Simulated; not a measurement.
Debugging an atomisation energy of H5OPSi, SMILES OP[SiH3] (the Python package of the program (0.2.0)).

At the Python prompt:
```pycon
>>> from collections import Counter
>>> import dft as az
>>> def energy(molecule, charge=0, unpaired=0):
...     calc = (
...         molecule.calculation()
...         .basis(gaussian='6-31G*')
...         .functional('pbe0')
...     )
...     if charge:
...         calc = calc.charge(charge)
...     if unpaired:
...         calc = calc.spin('collinear', total=unpaired)
...     return calc.run().report['free_energy_ev']
...
>>> mol = (
...     az.Crystal.molecule()
...     .atom('O', (-1.0514, 0.4096, -1.4935))
...     .atom('P', (-0.3424, 1.1656, -0.2643))
...     .atom('Si', (0.4805, -0.6007, 0.8049))
...     .atom('H', (-1.9844, 0.3451, -1.3234))
...     .atom('H', (0.8581, 1.5323, -0.9442))
...     .atom('H', (1.3914, -0.1024, 1.9121))
...     .atom('H', (1.3189, -1.4388, -0.1228))
...     .atom('H', (-1.452, -3.38136, 3.42062))
... )
>>> unpaired = {'O': 2, 'P': 3, 'Si': 2, 'H': 1}
>>> counts = Counter(site.symbol for site in mol.cartesian_sites)
>>> atom_energy = {s: energy(az.Crystal.molecule().atom(s, (0, 0, 0)), 0, unpaired[s]) for s in counts}
>>> whole = energy(mol, 0, 0)
>>> for s, e in atom_energy.items():
...     print(f'{s:2s} x{counts[s]}  {e:14.5f} eV')
...
O  x1     -2040.44568 eV
P  x1     -9282.17789 eV
Si x1     -7870.34799 eV
H  x5       -13.58146 eV
>>> print(f'H5OPSi: {whole:.5f} eV')
H5OPSi: -19278.46017 eV
>>> split = sum(counts[s] * e for s, e in atom_energy.items()) - whole
>>> print(f'atomisation energy (no zero-point term): {96.485332 * split:.1f} kJ/mol, {split / sum(counts.values()):.3f} eV an atom')
atomisation energy (no zero-point term): 1696.3 kJ/mol, 2.198 eV an atom
```

The session ran to its end, but the result can't be trusted. Why?

The fault: one atom is pulled far from the rest. The change:

```diff
--- before
+++ after
@@
     .atom('H', (1.3189, -1.4388, -0.1228))
-    .atom('H', (-1.452, -3.38136, 3.42062))
+    .atom('H', (-0.5787, -1.3679, 1.3753))
 )
```

At the Python prompt:
```pycon
[earlier lines as before]
>>> mol = (
...     az.Crystal.molecule()
...     .atom('O', (-1.0514, 0.4096, -1.4935))
...     .atom('P', (-0.3424, 1.1656, -0.2643))
...     .atom('Si', (0.4805, -0.6007, 0.8049))
...     .atom('H', (-1.9844, 0.3451, -1.3234))
...     .atom('H', (0.8581, 1.5323, -0.9442))
...     .atom('H', (1.3914, -0.1024, 1.9121))
...     .atom('H', (1.3189, -1.4388, -0.1228))
...     .atom('H', (-0.5787, -1.3679, 1.3753))
... )
>>> unpaired = {'O': 2, 'P': 3, 'Si': 2, 'H': 1}
>>> counts = Counter(site.symbol for site in mol.cartesian_sites)
>>> atom_energy = {s: energy(az.Crystal.molecule().atom(s, (0, 0, 0)), 0, unpaired[s]) for s in counts}
>>> whole = energy(mol, 0, 0)
>>> for s, e in atom_energy.items():
...     print(f'{s:2s} x{counts[s]}  {e:14.5f} eV')
...
O  x1     -2040.44568 eV
P  x1     -9282.17789 eV
Si x1     -7870.34799 eV
H  x5       -13.58146 eV
>>> print(f'H5OPSi: {whole:.5f} eV')
H5OPSi: -19284.14907 eV
>>> split = sum(counts[s] * e for s, e in atom_energy.items()) - whole
>>> print(f'atomisation energy (no zero-point term): {96.485332 * split:.1f} kJ/mol, {split / sum(counts.values()):.3f} eV an atom')
atomisation energy (no zero-point term): 2245.2 kJ/mol, 2.909 eV an atom
```

What to keep in mind:
- Total energies depend on the basis set; only differences at equal settings carry meaning.
- The geometry is a force-field or estimated start, not a minimum of this method, and the basis set is short of its limit. All parts are taken at fixed geometry, without zero-point energy.
- Run time: 2.4 s on 1 thread of Arm Neoverse V2 (shared host), peak memory 0.17 GiB.
